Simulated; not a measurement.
**CH9NOSi2: molecular dynamics**

The plan is to follow the molecule's vibrations and see whether its bonds hold. The start is relaxed first. Runs: 250 steps of 0.25 fs at constant energy, with velocities drawn for 1500 K; 250 steps of 1 fs under a Nosé-Hoover thermostat at 300 K. SMILES of the start: CO[Si@H](N)[SiH3].

All numbers below are computed with an electronic-structure code (RKS LDA/STO-3G).

## 1. The structure to begin with

Bond lengths: Si1–O2 1.680 Å, O2–C3 1.420 Å, C3–H4 1.110 Å, C3–H5 1.110 Å, C3–H6 1.110 Å, Si1–N7 1.820 Å, N7–H8 1.060 Å, N7–H9 1.060 Å, Si1–Si10 2.218 Å, Si10–H11 1.460 Å, Si10–H12 1.460 Å, Si10–H13 1.460 Å, Si1–H14 1.459 Å. Angles (14 of 22 angles, heavy atoms first): Si1–O2–C3 125.0°, O2–Si1–N7 109.5°, O2–Si1–Si10 109.5°, N7–Si1–Si10 109.5°, O2–Si1–H14 109.5°, N7–Si1–H14 109.5°, Si10–Si1–H14 109.5°, O2–C3–H4 109.5°, O2–C3–H5 109.5°, O2–C3–H6 109.5°, Si1–N7–H8 120.0°, Si1–N7–H9 120.0°, Si1–Si10–H11 109.5°, Si1–Si10–H12 109.5°.

Coordinates:

```xyz
14

Si    0.0000    0.0000    0.0000
O     0.0000    0.0000    1.6800
C    -1.1112   -0.3437    2.4945
H    -1.8140   -0.9775    1.9143
H    -0.7584   -0.9037    3.3856
H    -1.6313    0.5809    2.8212
N     1.7163    0.0000   -0.6061
H     2.2145   -0.9180   -0.7868
H     2.2175    0.9180   -0.7783
Si   -1.0456    1.8115   -0.7393
H    -2.4302    1.4780   -1.0607
H    -1.0215    2.8436    0.2931
H    -0.3743    2.3069   -1.9374
H    -0.6877   -1.1914   -0.4862
```

## 2. Relaxing the start

Contents of input.yaml:

```yaml
crystal:
  periodic: [false, false, false]
  atoms:
    - { symbol: Si, position_ang: [0.0, 0.0, 0.0] }
    - { symbol: O, position_ang: [0.0, 0.0, 1.68] }
    - { symbol: C, position_ang: [-1.1112, -0.3437, 2.4945] }
    - { symbol: H, position_ang: [-1.814, -0.9775, 1.9143] }
    - { symbol: H, position_ang: [-0.7584, -0.9037, 3.3856] }
    - { symbol: H, position_ang: [-1.6313, 0.5809, 2.8212] }
    - { symbol: "N", position_ang: [1.7163, 0.0, -0.6061] }
    - { symbol: H, position_ang: [2.2145, -0.918, -0.7868] }
    - { symbol: H, position_ang: [2.2175, 0.918, -0.7783] }
    - { symbol: Si, position_ang: [-1.0456, 1.8115, -0.7393] }
    - { symbol: H, position_ang: [-2.4302, 1.478, -1.0607] }
    - { symbol: H, position_ang: [-1.0215, 2.8436, 0.2931] }
    - { symbol: H, position_ang: [-0.3743, 2.3069, -1.9374] }
    - { symbol: H, position_ang: [-0.6877, -1.1914, -0.4862] }
basis:
  gaussian: { orbitals: STO-3G }
hamiltonian:
  xc: lda
relax:
  f_tol: 0.02
  max_steps: 40
```

Started as:

```console
$ dft run input.yaml --threads 1 --pin off --max-ram 2048MiB --backend cpu --events-out ev --progress --plain --runs-dir out
```

The log of the run, cut to the lines that bear on the results:

```text
Warning: RAYON_NUM_THREADS=1 ignored (pool sized by the plan → 1); use --threads N
[...]
Functional definition: SPW92
[...]
581 factors; integrals over basis functions are off by at most 9.0e-6 eV
[...]
mean field -20128.28355808 eV, -739.7007773188 hartree, gradient 1.6e-5 eV, S^2 0.000000; 0 other end points of the search recorded, 0 dependent functions left out
[...]
reference -20128.28358492 eV, -739.7007783052 hartree; 29, 29 occupied and 13, 13 virtual orbitals, 581 factors
relax step   1: F+E_penalty+E_count = -20128.28355808 eV  Δ(F+E_penalty+E_count) = +0.000e0 eV  max|allowed force component| = 2.378e0 eV/Å  Δτ_max = 0.0000 Å  (24 SCF iters, accepted)
[...]
relax step  14: F+E_penalty+E_count = -20128.93497720 eV  Δ(F+E_penalty+E_count) = -1.305e-4 eV  max|allowed force component| = 6.387e-2 eV/Å  Δτ_max = 0.0680 Å  (24 SCF iters, accepted)
[...]
relax step  15: F+E_penalty+E_count = -20128.93520886 eV  Δ(F+E_penalty+E_count) = -2.317e-4 eV  max|allowed force component| = 4.234e-2 eV/Å  Δτ_max = 0.0057 Å  (20 SCF iters, accepted)
[...]
582 factors; integrals over basis functions are off by at most 3.1e-5 eV
mean field -20128.93555539 eV, -739.7247377782 hartree, gradient 2.3e-5 eV, S^2 0.000000; 0 other end points of the search recorded, 0 dependent functions left out
[...]
reference -20128.93558111 eV, -739.7247387232 hartree; 29, 29 occupied and 13, 13 virtual orbitals, 582 factors
```

## 3. The output, continued: start relaxed

Output, continued, cut to the lines that bear on the results:

```text
relax step  16: F+E_penalty+E_count = -20128.93555539 eV  Δ(F+E_penalty+E_count) = -3.465e-4 eV  max|allowed force component| = 7.328e-3 eV/Å  Δτ_max = 0.0257 Å  (25 SCF iters, accepted)
[...]
relax step  19: F+E_penalty+E_count = -20128.93649092 eV  Δ(F+E_penalty+E_count) = -2.740e-4 eV  max|allowed force component| = 3.878e-2 eV/Å  Δτ_max = 0.0250 Å  (25 SCF iters, accepted)
[...]
Atom 10 at    -2.480345     1.681979    -0.280426 Å, force     0.012261     0.013757    -0.006258 eV/Å
Atom 11 at    -0.580247     2.990339     0.127352 Å, force    -0.009628    -0.010257    -0.012429 eV/Å
Atom 12 at    -0.953378     2.092310    -2.007035 Å, force    -0.004865    -0.001730     0.018459 eV/Å
Atom 13 at    -0.574901    -1.232799    -0.571436 Å, force     0.000334     0.000709     0.001139 eV/Å
Dipole moment:    -0.009503    -0.008278     0.075927 e Å
```

Wall time 59 s (1 thread of Arm Neoverse V2, shared host); peak memory 0.14 GiB.

The steps of the relaxation:

```
step  energy from step 1 (eV)  largest force component (eV/Å)
   1                   0.0000                          2.3776
   2                  -0.4523                          1.0341
   3                  -0.5680                          0.7145
   4                  -0.6042                          0.4935
   5                  -0.6290                          0.3102
   6                  -0.6352                          0.2608
  7x                  -0.6350                          0.5081
   8                  -0.6451                          0.1078
   9                  -0.6491                          0.0627
  10                  -0.6502                          0.0908
  11                  -0.6507                          0.0449
  12                  -0.6511                          0.0188
  13                  -0.6513                          0.0255
  14                  -0.6514                          0.0639
  15                  -0.6517                          0.0423
  16                  -0.6520                          0.0073
  17                  -0.6524                          0.0509
  18                  -0.6527                          0.0584
  19                  -0.6529                          0.0388
  20                  -0.6533                          0.0195
  21                  -0.6535                          0.0357
  22                  -0.6536                          0.0408
  23                  -0.6538                          0.0382
  24                  -0.6540                          0.0209
  25                  -0.6542                          0.0478
  26                  -0.6543                          0.0522
  27                  -0.6544                          0.0310
  28                  -0.6547                          0.0185
```

Step 1 is the start. 1 step was tried and not accepted (marked x).

After: Bond lengths: Si1–O2 1.735 Å, O2–C3 1.445 Å, C3–H4 1.119 Å, C3–H5 1.111 Å, C3–H6 1.119 Å, Si1–N7 1.739 Å, N7–H8 1.046 Å, N7–H9 1.045 Å, Si1–Si10 2.257 Å, Si10–H11 1.450 Å, Si10–H12 1.450 Å, Si10–H13 1.450 Å, Si1–H14 1.462 Å. Angles (14 of 22 angles, heavy atoms first): Si1–O2–C3 108.5°, O2–Si1–N7 108.4°, O2–Si1–Si10 112.6°, N7–Si1–Si10 110.0°, O2–Si1–H14 107.8°, N7–Si1–H14 106.8°, Si10–Si1–H14 111.1°, O2–C3–H4 113.9°, O2–C3–H5 107.9°, O2–C3–H6 113.7°, Si1–N7–H8 114.4°, Si1–N7–H9 114.9°, Si1–Si10–H11 111.0°, Si1–Si10–H12 111.8°.

## 4. Run 1

250 steps of 0.25 fs at constant energy, with velocities drawn for 1500 K, from the relaxed start.

Contents of input.yaml:

```yaml
crystal:
  periodic: [false, false, false]
  atoms:
    - { symbol: Si, position_ang: [0.074054, -0.039053, -0.032893] }
    - { symbol: O, position_ang: [0.222682, -0.246262, 1.683057] }
    - { symbol: C, position_ang: [-1.103393, -0.343933, 2.249553] }
    - { symbol: H, position_ang: [-1.700608, -1.205985, 1.860042] }
    - { symbol: H, position_ang: [-0.997049, -0.487507, 3.345854] }
    - { symbol: H, position_ang: [-1.727034, 0.572181, 2.095656] }
    - { symbol: "N", position_ang: [1.671075, 0.017857, -0.718234] }
    - { symbol: H, position_ang: [2.237691, -0.847346, -0.564312] }
    - { symbol: H, position_ang: [2.255446, 0.826493, -0.407125] }
    - { symbol: Si, position_ang: [-1.069894, 1.826325, -0.586154] }
    - { symbol: H, position_ang: [-2.480345, 1.681979, -0.280426] }
    - { symbol: H, position_ang: [-0.580247, 2.990339, 0.127352] }
    - { symbol: H, position_ang: [-0.953378, 2.09231, -2.007035] }
    - { symbol: H, position_ang: [-0.574901, -1.232799, -0.571436] }
basis:
  gaussian: { orbitals: STO-3G }
hamiltonian:
  xc: lda
md:
  timestep: 0.25
  n_steps: 250
  ensemble: nve
  temperature: 1500.0
  initial_velocities: maxwell_boltzmann
  seed: 769453
```

Started as:

```console
$ dft run input.yaml --threads 1 --pin off --max-ram 2048MiB --backend cpu --events-out ev --progress --plain --runs-dir out
```

The log of the run, cut to the lines that bear on the results:

```text
Warning: RAYON_NUM_THREADS=1 ignored (pool sized by the plan → 1); use --threads N
[...]
[... 1 set-up line as earlier in the session ...]
[...]
586 factors; integrals over basis functions are off by at most 1.2e-5 eV
[...]
mean field -20128.93828321 eV, -739.7248380234 hartree, gradient 2.8e-5 eV, S^2 0.000000; 0 other end points of the search recorded, 0 dependent functions left out
[...]
reference -20128.93830944 eV, -739.7248389874 hartree; 29, 29 occupied and 13, 13 virtual orbitals, 586 factors
[...]
md step    72: t =    18.00 fs  T =   855.4 K  F+E_penalty+E_count = -20127.93611751 eV  E_kin = 1.326785 eV  conserved = -20126.60933218 eV  (27 SCF iters)
md step    73: t =    18.25 fs  T =   930.3 K  F+E_penalty+E_count = -20128.05316034 eV  E_kin = 1.442966 eV  conserved = -20126.61019452 eV  (24 SCF iters)
md step    74: t =    18.50 fs  T =   989.4 K  F+E_penalty+E_count = -20128.14528215 eV  E_kin = 1.534671 eV  conserved = -20126.61061151 eV  (27 SCF iters)
```

## 5. More of the same log: dynamics from the start

The log, continued, cut to the lines that bear on the results:

```text
md step    75: t =    18.75 fs  T =  1027.4 K  F+E_penalty+E_count = -20128.20431415 eV  E_kin = 1.593677 eV  conserved = -20126.61063743 eV  (27 SCF iters)
[...]
md step    99: t =    24.75 fs  T =   995.4 K  F+E_penalty+E_count = -20128.15475712 eV  E_kin = 1.544053 eV  conserved = -20126.61070367 eV  (27 SCF iters)
[...]
md step   171: t =    42.75 fs  T =   609.2 K  F+E_penalty+E_count = -20127.55228439 eV  E_kin = 0.944983 eV  conserved = -20126.60730136 eV  (27 SCF iters)
md step   172: t =    43.00 fs  T =   660.7 K  F+E_penalty+E_count = -20127.63235555 eV  E_kin = 1.024763 eV  conserved = -20126.60759208 eV  (27 SCF iters)
md step   173: t =    43.25 fs  T =   716.1 K  F+E_penalty+E_count = -20127.71876770 eV  E_kin = 1.110824 eV  conserved = -20126.60794393 eV  (27 SCF iters)
```

## 6. The log goes on: dynamics from the start

Output, continued, cut to the lines that bear on the results:

```text
md step   174: t =    43.50 fs  T =   772.2 K  F+E_penalty+E_count = -20127.80615147 eV  E_kin = 1.197798 eV  conserved = -20126.60835338 eV  (27 SCF iters)
[...]
md step   193: t =    48.25 fs  T =   933.2 K  F+E_penalty+E_count = -20128.05805173 eV  E_kin = 1.447438 eV  conserved = -20126.61061324 eV  (27 SCF iters)
[...]
Atom 10 at    -2.003435     2.151685     0.424692 Å, force    -0.398438     0.368833     0.583381 eV/Å
Atom 11 at    -0.182362     2.701113    -0.881433 Å, force     1.462395     2.119029    -0.543140 eV/Å
Atom 12 at    -1.960588     1.541813    -1.782901 Å, force    -0.343428    -0.105125    -0.706189 eV/Å
Atom 13 at    -0.053762    -1.017366    -1.070873 Å, force    -0.525964    -1.614888    -1.412493 eV/Å
Dipole moment:    -0.104384     0.169199     0.103600 e Å
```

Run time: 7.8 min. Hardware: 1 thread of Arm Neoverse V2, shared host; peak memory 0.092 GiB.

## 7. Frames and traces

The trajectory, every 13 steps (energies from step 0):

```
time (fs)  T (K)  potential energy change (meV/atom)  total energy change (meV/atom)
      0.0   1500                                 0.0                            0.00
      3.2    683                                90.9                            0.38
      6.5    878                                69.0                            0.14
      9.8    902                                66.4                            0.14
     13.0    826                                75.0                            0.29
     16.2    764                                81.9                            0.29
     19.5   1014                                54.0                            0.15
     22.8    619                                98.0                            0.35
     26.0    818                                75.9                            0.31
     29.2    924                                64.0                            0.21
     32.5    831                                74.4                            0.27
     35.8    625                                97.3                            0.33
     39.0    950                                61.1                            0.12
     42.2    530                               107.9                            0.34
     45.5    808                                76.9                            0.18
     48.8    905                                66.1                            0.13
     52.0    678                                91.4                            0.30
     55.2    774                                80.7                            0.20
     58.5   1181                                35.4                            0.07
     61.8    713                                87.5                            0.37
     62.5    851                                72.2                            0.30
```

time (fs), T (K) and a bar:
```
      0.0       1500 ##############################
      2.8        720 #####
      5.5       1034 ###############
      8.2        718 #####
     10.8        766 ######
     13.5        925 ###########
     16.2        764 ######
     19.0       1043 ###############
     21.8        604 #
     24.5        978 #############
     27.2        895 ##########
     30.0        748 ######
     32.5        831 ########
     35.2        820 ########
     38.0        887 ##########
     40.8        577 
     43.5        772 ######
     46.2        665 ###
     49.0        865 #########
     51.8        635 ##
     54.2       1017 ##############
     57.0        755 ######
     59.8        981 #############
     62.5        851 #########
```

## 8. Positions and forces

Extended XYZ, with forces in eV/Å:

```xyz
14
time_fs=9.0 T=884 dE=0.9566
Si    0.100   -0.004   -0.056   -1.293    0.056    1.387
O     0.220   -0.376    1.674   -0.647    0.480   -1.405
C    -1.095   -0.300    2.292    1.722    0.917    0.963
H    -1.849   -1.036    2.085   -0.880   -1.305   -1.042
H    -0.835   -0.456    3.333   -0.143   -0.248    1.292
H    -1.597    0.679    2.298   -0.125    0.652   -0.552
N     1.678    0.041   -0.649   -0.590    0.131   -1.084
H     2.226   -0.812   -0.701    0.472   -1.206   -0.098
H     2.206    0.719   -0.143    1.786    1.761    0.859
Si   -1.116    1.809   -0.624    0.546   -0.486   -0.162
H    -2.456    1.948   -0.138   -0.395   -0.061    0.128
H    -0.327    2.840   -0.166    0.858    1.739    1.715
H    -0.973    2.319   -1.945   -0.521   -0.740   -1.193
H    -0.512   -1.093   -0.662   -0.791   -1.691   -0.808
14
time_fs=17.8 T=774 dE=1.1293
Si    0.080    0.000   -0.059   -0.777   -2.088   -0.824
O     0.186   -0.482    1.618   -0.039    0.391    0.517
C    -1.055   -0.251    2.397    1.375    0.623   -2.846
H    -1.819   -0.900    1.984   -1.216   -0.746    0.069
H    -0.898   -0.464    3.444    0.300   -0.138    1.032
H    -1.391    0.787    2.221   -0.347    0.345    0.551
N     1.753    0.098   -0.597   -5.809   -0.333   -2.442
H     2.113   -0.803   -0.745    1.417   -3.050   -0.678
H     2.364    0.591   -0.067    3.708    3.306    3.289
Si   -1.134    1.820   -0.657    1.310    2.041    1.143
H    -2.429    2.120   -0.011    0.447   -0.546   -0.320
H    -0.195    2.872    0.027   -1.442   -1.018   -1.514
H    -1.293    1.997   -2.141    0.306   -0.074    1.197
H    -0.491   -1.218   -0.830    0.767    1.288    0.828
14
time_fs=26.8 T=793 dE=1.1013
Si    0.046   -0.023   -0.059    2.053    0.122   -0.873
O     0.139   -0.573    1.580   -0.134    0.292    0.545
C    -0.986   -0.202    2.405   -1.829    0.615   -0.730
H    -1.946   -0.743    2.117    0.572    0.323    0.013
H    -0.865   -0.453    3.469    0.800   -0.343    0.292
H    -1.275    0.902    2.416    0.450   -0.668   -0.294
N     1.812    0.158   -0.560   -7.765    0.381   -3.820
H     2.118   -0.753   -0.726    1.231   -3.990   -1.213
H     2.431    0.464    0.066    4.502    3.286    5.434
Si   -1.131    1.848   -0.667    0.470   -0.049    1.366
H    -2.388    1.974    0.057    0.122   -0.121   -0.034
H    -0.340    3.060   -0.269   -0.578   -0.813   -0.848
H    -1.502    1.620   -2.050    0.272    0.492   -0.154
H    -0.292   -1.196   -0.902   -0.167    0.473    0.315
14
time_fs=35.8 T=625 dE=1.3621
Si    0.056   -0.042   -0.069    1.613    2.374    0.058
O     0.084   -0.649    1.556   -0.153    0.296   -1.377
C    -0.959   -0.148    2.403   -0.173    0.354    1.023
H    -2.041   -0.567    2.249    1.609    0.616    0.064
H    -0.530   -0.525    3.365   -1.142    0.272    0.494
H    -1.002    1.002    2.494   -0.207   -1.235   -0.306
N     1.809    0.205   -0.528   -4.840    1.333   -3.476
H     2.163   -0.707   -0.685    1.318   -3.269   -0.835
H     2.183    0.421    0.327    2.921    1.831    5.114
Si   -1.124    1.860   -0.656   -0.313   -3.643    0.345
H    -2.321    1.773    0.111   -0.586    0.596    0.406
H    -0.574    3.087   -0.861    1.271    2.477    0.499
H    -1.508    1.576   -1.990   -0.430   -0.451   -0.787
H    -0.295   -1.076   -0.919   -0.887   -1.552   -1.223
14
time_fs=44.8 T=919 dE=0.9024
Si    0.085   -0.040   -0.097   -2.344   -0.218   -1.038
O     0.022   -0.713    1.487   -0.069    0.053    1.073
C    -0.886   -0.101    2.456   -1.619    0.256   -0.810
H    -2.004   -0.368    2.231    1.524    0.418    0.254
H    -0.726   -0.466    3.524    0.444    0.235   -1.114
H    -0.834    1.038    2.428   -0.033   -0.827    0.327
N     1.780    0.251   -0.468   -0.100    0.331    0.037
H     2.228   -0.672   -0.596    0.534   -1.237   -0.603
H     2.096    0.431    0.510    0.830    0.775    0.757
Si   -1.117    1.834   -0.649   -0.824    0.651   -1.053
H    -2.307    1.946    0.228    0.600    0.076   -0.395
H    -0.656    3.240   -1.030    0.003   -1.535    0.942
H    -1.642    1.392   -1.969    0.091    0.179    0.790
H    -0.559   -1.077   -1.023    0.962    0.844    0.833
14
time_fs=53.5 T=984 dE=0.8019
Si    0.073   -0.025   -0.126   -0.782   -0.535    0.750
O    -0.041   -0.771    1.452   -0.080    0.427    0.572
C    -0.829   -0.046    2.449   -0.518   -0.385   -0.367
H    -1.923   -0.148    2.205    0.158    0.001    0.414
H    -0.664   -0.435    3.501    0.059   -0.170   -0.985
H    -0.655    1.045    2.521    0.316    0.359   -0.189
N     1.788    0.276   -0.388    1.764   -0.213    1.002
H     2.279   -0.657   -0.630   -0.267    1.090    0.563
H     2.296    0.674    0.534   -1.322   -1.190   -2.183
Si   -1.126    1.797   -0.655   -0.177    1.534    0.635
H    -2.164    2.195    0.293    0.097   -0.525    0.041
H    -0.425    3.155   -0.753   -0.487   -1.726   -0.573
H    -1.862    1.235   -1.791    0.272    0.840   -0.138
H    -0.510   -1.050   -1.058    0.966    0.492    0.458
14
time_fs=62.5 T=851 dE=1.0112
Si    0.053   -0.012   -0.131    2.193   -0.174    1.910
O    -0.109   -0.812    1.432   -0.479    0.442   -1.871
C    -0.781    0.018    2.396    1.409   -2.321    1.015
H    -1.864    0.074    2.356   -1.208    0.096   -0.384
H    -0.505   -0.567    3.299   -0.575    0.608    0.729
H    -0.371    1.004    2.511    0.453    1.623    0.119
N     1.800    0.286   -0.331    2.581    0.945    1.597
H     2.429   -0.587   -0.572   -1.503    1.610    0.745
H     2.384    0.889    0.465   -2.138   -2.072   -2.494
Si   -1.148    1.769   -0.642   -0.928   -1.524    0.712
H    -2.003    2.152    0.425   -0.398    0.369    0.583
H    -0.182    2.701   -0.881    1.462    2.119   -0.543
H    -1.961    1.542   -1.783   -0.343   -0.105   -0.706
H    -0.054   -1.017   -1.071   -0.526   -1.615   -1.413
```

On run 1: The temperature starts at 1500 K and averages 795 K in the second half, where it ranges from 483 to 1181 K. About half is expected from a start at a minimum: kinetic energy passes into potential energy until both shares match. The total energy strays from its start by at most 0.50 meV/atom, 0.5 % of the mean kinetic energy, so a step of 0.25 fs is short enough over this time. The bonds all hold.

## 9. Run 2

250 steps of 1 fs under a Nosé-Hoover thermostat at 300 K, from the relaxed start.

Edit input.yaml of step 4 so:

```diff
@@ -22,7 +22,7 @@
 md:
-  timestep: 0.25
+  timestep: 1.0
   n_steps: 250
-  ensemble: nve
-  temperature: 1500.0
+  ensemble: nvt_nose_hoover
+  temperature: 300.0
   initial_velocities: maxwell_boltzmann
-  seed: 769453
+  seed: 724463
```

Started as:

```console
$ dft run input.yaml --threads 1 --pin off --max-ram 2048MiB --backend cpu --events-out ev --progress --plain --runs-dir out
```

The log of the run, cut to the lines that bear on the results:

```text
Warning: RAYON_NUM_THREADS=1 ignored (pool sized by the plan → 1); use --threads N
[...]
[... 1 set-up line as earlier in the session ...]
[...]
586 factors; integrals over basis functions are off by at most 1.2e-5 eV
[...]
mean field -20128.93828321 eV, -739.7248380234 hartree, gradient 2.8e-5 eV, S^2 0.000000; 0 other end points of the search recorded, 0 dependent functions left out
[...]
reference -20128.93830944 eV, -739.7248389874 hartree; 29, 29 occupied and 13, 13 virtual orbitals, 586 factors
[...]
md step    72: t =    72.00 fs  T =   231.1 K  F+E_penalty+E_count = -20128.76282103 eV  E_kin = 0.358490 eV  conserved = -20128.46606324 eV  (26 SCF iters)
md step    73: t =    73.00 fs  T =   212.2 K  F+E_penalty+E_count = -20128.73086942 eV  E_kin = 0.329220 eV  conserved = -20128.46583032 eV  (26 SCF iters)
md step    74: t =    74.00 fs  T =   187.5 K  F+E_penalty+E_count = -20128.69009552 eV  E_kin = 0.290833 eV  conserved = -20128.46565852 eV  (24 SCF iters)
```

[end of part 1 of 2]
